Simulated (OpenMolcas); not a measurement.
# A workflow on B

Aim: a series of 9 runs (ROHF/def2-TZVPP, CASSCF(3,4)/def2-TZVPP, CASPT2(3,4)/def2-TZVPP, CASPT2[IPEA 0](3,4)/def2-TZVPP, SC-NEVPT2(3,4)/def2-TZVPP, PC-NEVPT2(3,4)/def2-TZVPP, MC-PDFT[tPBE](3,4)/def2-TZVPP, MC-PDFT[ftPBE](3,4)/def2-TZVPP, and more) of B. 

The calculation is run with OpenMolcas 26.06.

52 further runs of the same task are left out: 52 set aside as unsound or not needed.

### Step 1. The energy at ROHF/def2-TZVPP (run 1)

File coord.xyz:

```xyz
1

B      0.000000     0.000000     0.000000
```

File step1.input:

```
* B Hartree-Fock

&gateway
  baslib = $CurrDir
  coord = coord.xyz
  basis = def2-TZVPP
  group = NoSym

&seward

&scf
  uhf
  spin = 2
  prorbitals = 1 1

&rasscf
  fileorb = $Project.UnaOrb
  spin = 2
  nactel = 1 0 0
  inactive = 2
  ras2 = 1
  outorbitals = Canonical
  orblisting = Few
```

The basis set def2-TZVPP is read from a file made from the Basis Set Exchange's data (not shown).

Command:

```console
$ export MOLCAS_MEM=1860
$ pymolcas step1.input > step1.log
```

What it wrote:

```text
--- Start Module: gateway ---

                                              &GATEWAY

                       available to each process: 1.9 GB of memory, 1 thread

 Basis Set     1 Label: B.DEF2-TZVPP
 Basis set is read from library:.
 basistype.tbl is not found

++    Symmetry information:
      ---------------------

                    Character Table for C1

                             E
                    a        1  x, y, xy, Rz, z, xz, Ry, yz, Rx, I
--

++    Basis set information:
      ----------------------

      Basis set label: B.DEF2-TZVPP.........

      Electronic valence basis set:
      ------------------
      Associated Effective Charge   5.000000 au
      Associated Actual Charge      5.000000 au
      Nuclear Model: Point charge

      Shell  nPrim  nBasis  Cartesian Spherical Contaminant
         s      11       5        X
         p       6       3        X
         d       2       2                 X
         f       1       1                 X
--

++    Molecular structure info:
      -------------------------

                    ************************************************
                    **** Cartesian Coordinates / bohr, angstrom ****
                    ************************************************

     Center  Label                x              y              z                     x              y              z
        1      B1               0.000000       0.000000       0.000000              0.000000       0.000000       0.000000
--

            Nuclear Potential Energy              0.00000000 au

--- Stop Module: gateway /rc=_RC_ALL_IS_WELL_ ---

--- Start Module: seward ---

                                              &SEWARD

                       available to each process: 1.9 GB of memory, 1 thread

               SEWARD will generate:
                  Multipole Moment integrals up to order  2
                  Kinetic Energy integrals
                  Nuclear Attraction integrals (point charge)
                  One-Electron Hamiltonian integrals
                  Velocity integrals
                  Orbital angular momentum around (  0.0000   0.0000   0.0000 )
                  Velocity quadrupole around (  0.0000   0.0000   0.0000 )
                  Two-Electron Repulsion integrals

                   Integrals are discarded if absolute value <: 1.00E-14
                   Integral cutoff threshold is set to       <: 1.00E-16

            Nuclear Potential Energy              0.00000000 au

      Basis set specifications :
      Symmetry species         a
      Basis functions           31

--- Stop Module: seward /rc=_RC_ALL_IS_WELL_ ---

--- Start Module: scf ---

                                                &SCF

                       available to each process: 1.9 GB of memory, 1 thread

++    Input section:
      --------------

      Header of the integral files:

      Cartesian coordinates in angstrom:
      -----------------------------------------------------
      No.  Label        X            Y            Z
      -----------------------------------------------------
       1   B1         0.00000000   0.00000000   0.00000000
      -----------------------------------------------------
      Nuclear repulsion energy =    0.00000000
--

++    Orbital specifications:
      -----------------------

      Symmetry species               1
                                     a
      Frozen orbitals                0
      Occupied orbitals alpha        3
      Occupied orbitals beta         2
      Secondary orbitals alpha      28
      Secondary orbitals beta       29
      Deleted orbitals               0
      Total number of orbitals      31
      Number of basis functions     31
--

      Molecular charge                           0.000

++    Optimization specifications:
      ----------------------------

      SCF Algorithm: Conventional USCF
      D(i)-D(i-1) density differences are used
      Number of density matrices in core                 5
      Maximum number of NDDO SCF iterations            400
      Maximum number of HF SCF iterations              400
      Threshold for SCF energy change             1.00E-09
      Threshold for density matrix                1.00E-04
      Threshold for Fock matrix                   1.50E-04
      Threshold for linear dependence             1.00E-09
      Threshold at which DIIS is turned on        1.50E-01
      Maximum depth in the DIIS procedure                5
      Maximum depth in the BFGS Hessian update          30
      Threshold at which QNR/C2DIIS is turned on  7.50E-02
      Threshold for Norm(delta) (QNR/C2DIIS)      1.00E-03
      All orbitals punched on: UHFORB
--

      Input vectors read from INPORB
      Orbital file label: *Guess orbitals

++ Convergence information
                               UHF SCF        iterations: Energy and convergence statistics

[... 11 lines left out ...]
       Convergence after   8 Iterations
[... 3 lines left out ...]
 *                                             SCF/KS-DFT Program, Final results                                             *
 *                                                       Final Results                                                       *
[... 72 lines left out ...]
      Title: Natural orbitals
[... 26 lines left out ...]
      Dipole Moment (debye):
[... 30 lines left out ...]
      Nuclear repulsion energy =    0.00000000
[... 40 lines left out ...]
      highest root included in the CI            1
      max. size of the explicit Hamiltonian      1
--

++    Optimization specifications:
      ----------------------------

      RASSCF algorithm: Conventional
      Maximum number of macro iterations       200
      Maximum number of SX iterations          100
      Threshold for RASSCF energy            1.000E-08
      Threshold for max MO rotation          1.000E-01
      Threshold for max BLB element          1.000E-04
      Level shift parameter                  5.000E-01
      Make Quasi-Newton update
--

      The MO-coefficients are taken from the file:
      step1.UnaOrb
      Title:UHF natural orbitals

      Total molecular charge    0.00

      ************************************************************************************************************************
      *                                            Wave function control section                                             *
      ************************************************************************************************************************

                                         RASSCF iterations: Energy and convergence statistics
                                         ----------------------------------------------------

          iter iter root      energy       change     param      element    value   shift minimum  type update hh:mm:ss
 Nr of preliminary CI iterations:   1
        1   1    7    1   -24.52834393    0.00E+00   4.23E-03    3  27 1  4.75E-03*  0.37   0.00    SX    NO    0:00:00
        2   1    7    1   -24.52837756   -3.36E-05*  2.41E-03    3   9 1 -1.69E-03*  0.37   0.00    SX    NO    0:00:00
        3   1    7    1   -24.52838577   -8.21E-06*  1.42E-03    3   9 1 -9.90E-04*  0.37   0.00    SX    NO    0:00:00
[... 4 lines of this table left out ...]
        8   1    4    1   -24.52839039   -2.12E-09  -1.26E-05    2   8 1 -1.03E-05   0.37   1.21    QN   YES    0:00:00
      Convergence after  8 iterations
        9   1    4    1   -24.52839039   -1.70E-10  -1.26E-05    3  27 1  2.25E-06   0.37   1.21    QN   YES    0:00:00

      ************************************************************************************************************************
                                                      Wave function printout:
                       occupation of active orbitals, and spin coupling of open shells (u,d: Spin up or down)
      ************************************************************************************************************************

      Note: transformation to natural orbitals
      has been made, which may change the order of the CSFs.

      printout of CI-coefficients larger than  0.05 for root  1
      energy=     -24.528390
      conf/sym  1     Coeff  Weight
             1  u   1.00000 1.00000

      Natural orbitals and occupation numbers for root  1
      sym 1:   1.000000

      ************************************************************************************************************************
      *                                                    Final results                                                     *
      ************************************************************************************************************************

++    Final optimization conditions:
      ------------------------------

      Average CI energy                             -24.52839039
      RASSCF energy for state  1                    -24.52839039
      Super-CI energy                                -0.00000000
      RASSCF energy change                           -0.00000000
      Max change in MO coefficients               1.848E-05
      Max non-diagonal density matrix element    -1.258E-05
      Maximum BLB matrix element                  2.250E-06
      (orbital pair   3,  27 in symmetry   1)
      Norm of electronic gradient            4.283E-06
--

      Final state energy(ies):
      ------------------------

::    RASSCF root number  1 Total energy:    -24.52839039

++    Molecular orbitals:
      -------------------

      All orbitals are eigenfunctions of the PT2 Fock matrix

      Molecular orbitals for symmetry species 1: a

      Orbital                 1         2         3         4         5
      Energy            -7.6952   -0.4946   -0.0859    0.0463    0.0463

     1 B1     1s         0.4967   -0.1085    0.0000    0.0000   -0.0000
[... 29 lines of this table left out ...]
    31 B1     4f3+      -0.0000    0.0000   -0.0001    0.0002   -0.0016
--

      Von Neumann Entropy (Root   1) =  0.50000

      Mulliken population analysis for root number:  1
      -----------------------------------------------

++    Molecular charges:
      ------------------

      Mulliken charges per centre and basis function type
      ---------------------------------------------------

                B1
      1s       3.9999
      2px      0.8168
      2pz      0.1832
      2py      0.0000
      3d2+     0.0000
      3d1+     0.0000
      3d0      0.0000
      3d1-     0.0000
      3d2-     0.0000
      4f3+     0.0000
      4f2+     0.0000
      4f1+     0.0000
      4f0      0.0000
      4f1-     0.0000
      4f2-     0.0000
      4f3-     0.0000
      Total    5.0000

      N-E     -0.0000

      Total electronic charge=    5.000000

      Total            charge=   -0.000000
--

      Expectation values of various properties for root number:  1
      -----------------------------------------------------------

++    Molecular properties:
      ---------------------

      Charge (e):
                      =   -0.0000
      Dipole Moment (debye):
      Origin of the operator (angstrom)=    0.0000    0.0000    0.0000
                   X= -2.6917E-16               Y= -2.0434E-16               Z=  1.9775E-16           Total=  3.9155E-16
      Quadrupole Moment (debye*angstrom):
      Origin of the operator (angstrom)=    0.0000    0.0000    0.0000
                  XX= -8.7324E+00              XY= -1.0933E-02              XZ=  1.3050E+00              YY= -5.9772E+00
                  YZ=  5.1782E-03              ZZ= -6.5953E+00
      In traceless form (debye*angstrom)
                  XX= -2.4461E+00              XY= -1.6399E-02              XZ=  1.9575E+00              YY=  1.6866E+00
                  YZ=  7.7673E-03              ZZ=  7.5952E-01
--

      Mulliken spin population analysis for root number:  1
      ---------------------------------------------------

++    Molecular charges:
      ------------------

      Mulliken spin population per centre and basis function type
      ---------------------------------------------------

                B1
      1s       0.0000
      2px      0.8168
      2pz      0.1832
      2py      0.0000
      3d2+     0.0000
      3d1+     0.0000
      3d0      0.0000
      3d1-     0.0000
      3d2-     0.0000
      4f3+     0.0000
      4f2+     0.0000
      4f1+     0.0000
      4f0      0.0000
      4f1-     0.0000
      4f2-     0.0000
      4f3-     0.0000
      Total    1.0000

      Total electronic spin=    1.000000
--

      Canonical orbitals are written to the RASORB file
      Natural orbitals for root   1 are written to the RASORB.1 file
      Spin density orbitals for root   1 are written to the SPDORB.1 file

--- Stop Module: rasscf /rc=_RC_ALL_IS_WELL_ ---

.##################.
.# Happy landing! #.
.##################.

    Timing: Wall=1.55 User=1.07 System=0.37
```

Wall time 1.8 s (1 thread of Intel Xeon 6975P-C (Granite Rapids), shared host); peak memory 0.37 GiB.

### Step 2. The B atom: a single-point energy at CASSCF(3,4)/def2-TZVPP (run 2)

coord.xyz is that of step 1.

File step2.input:

```
&GATEWAY
 BasLib=$CurrDir
 Coord=coord.xyz
 Basis=def2-TZVPP
 Group=NoSym

&SEWARD

&RASSCF
 FileOrb=$CurrDir/step1.RasOrb
 Spin=2
 Nactel=3 0 0
 Inactive=1
 Ras2=4
 OrbListing=Few
 OrbAppear=Compact
```

The basis set def2-TZVPP is read from a file made from the Basis Set Exchange's data (not shown).

Run the same way, it converges to -24.56260 Eh (log not shown).

Runs 3 to 5 aren't shown in full; the table further down has their settings and results.

### Step 3. The B atom: the energy at PC-NEVPT2(3,4)/def2-TZVPP (run 6)

coord.xyz is that of step 2.

File step6.inp:

```
&gateway
  baslib=$CurrDir
  coord=coord.xyz
  basis=def2-TZVPP
  group=NoSym

&seward

&rasscf
  fileorb=$CurrDir/step2.RasOrb
  spin=2
  nactel=3 0 0
  inactive=1
  ras2=4
  orblisting=Few
  orbappear=Compact

&caspt2
  pc-nevpt2
  frozen=1
```

The basis set def2-TZVPP is read from a file made from the Basis Set Exchange's data (not shown).

Run the same way, it converges to -24.58965 Eh (log not shown).

Runs 7 to 8 aren't shown in full; the table further down has their settings and results.

### Step 4. The B atom: a single-point energy at MRCI(3,4)/def2-TZVPP (run 9)

coord.xyz is that of step 3.

File step9.input:

```
&GATEWAY
BasLib = $CurrDir
Coord = coord.xyz
Basis = def2-TZVPP
Group = NoSym
&SEWARD
&RASSCF
FileOrb = $CurrDir/step2.RasOrb
Spin = 2
Nactel = 3 0 0
Inactive = 1
Ras2 = 4
OrbListing = Few
OrbAppear = Compact
&MOTRA
LumOrb
Frozen = 1
&GUGA
Electrons = 3
Spin = 2
Inactive = 0
Active = 4
CIAll = 1
&MRCI
SDCI
```

The basis set def2-TZVPP is read from a file made from the Basis Set Exchange's data (not shown).

Run the same way, it converges to -24.59829 Eh (log not shown).

### Step 5. Overview of the runs

```
run                           level   active rule  inactive  energy (Eh)  dipole moment (D) of the reference  wall time
  1                 ROHF/def2-TZVPP             –         –   -24.528390                                0.00      1.8 s
  2          CASSCF(3,4)/def2-TZVPP  full valence         1   -24.562603                                0.00      1.4 s
  3          CASPT2(3,4)/def2-TZVPP  full valence         1   -24.589407                                0.00      1.6 s
  4  CASPT2[IPEA 0](3,4)/def2-TZVPP  full valence         1   -24.593466                                0.00      1.7 s
  5       SC-NEVPT2(3,4)/def2-TZVPP  full valence         1   -24.589565                                0.00      1.4 s
  6       PC-NEVPT2(3,4)/def2-TZVPP  full valence         1   -24.589654                                0.00      1.7 s
  7   MC-PDFT[tPBE](3,4)/def2-TZVPP  full valence         1   -24.612463                                0.00      1.8 s
  8  MC-PDFT[ftPBE](3,4)/def2-TZVPP  full valence         1   -24.622341                                0.00      1.7 s
  9            MRCI(3,4)/def2-TZVPP  full valence         1   -24.598293                                0.00      1.7 s
```

### Step 6. Results

```
                                     quantity         value
                  B atom, run 9: total energy  -24.59829 Eh
B atom, run 9: dipole moment (CASSCF density)        0.00 D
```

In words: Below the ROHF energy at the same shape and in the same basis (def2-TZVPP): CASSCF(3,4) -34.2 mEh; CASPT2(3,4) -61.0 mEh; CASPT2[IPEA 0](3,4) -65.1 mEh; SC-NEVPT2(3,4) -61.2 mEh; PC-NEVPT2(3,4) -61.3 mEh; MRCI(3,4) -69.9 mEh. Active-space methods hold only the correlation inside their space unless a perturbation or CI step follows. All runs together took 15 s, the longest 1.8 s.
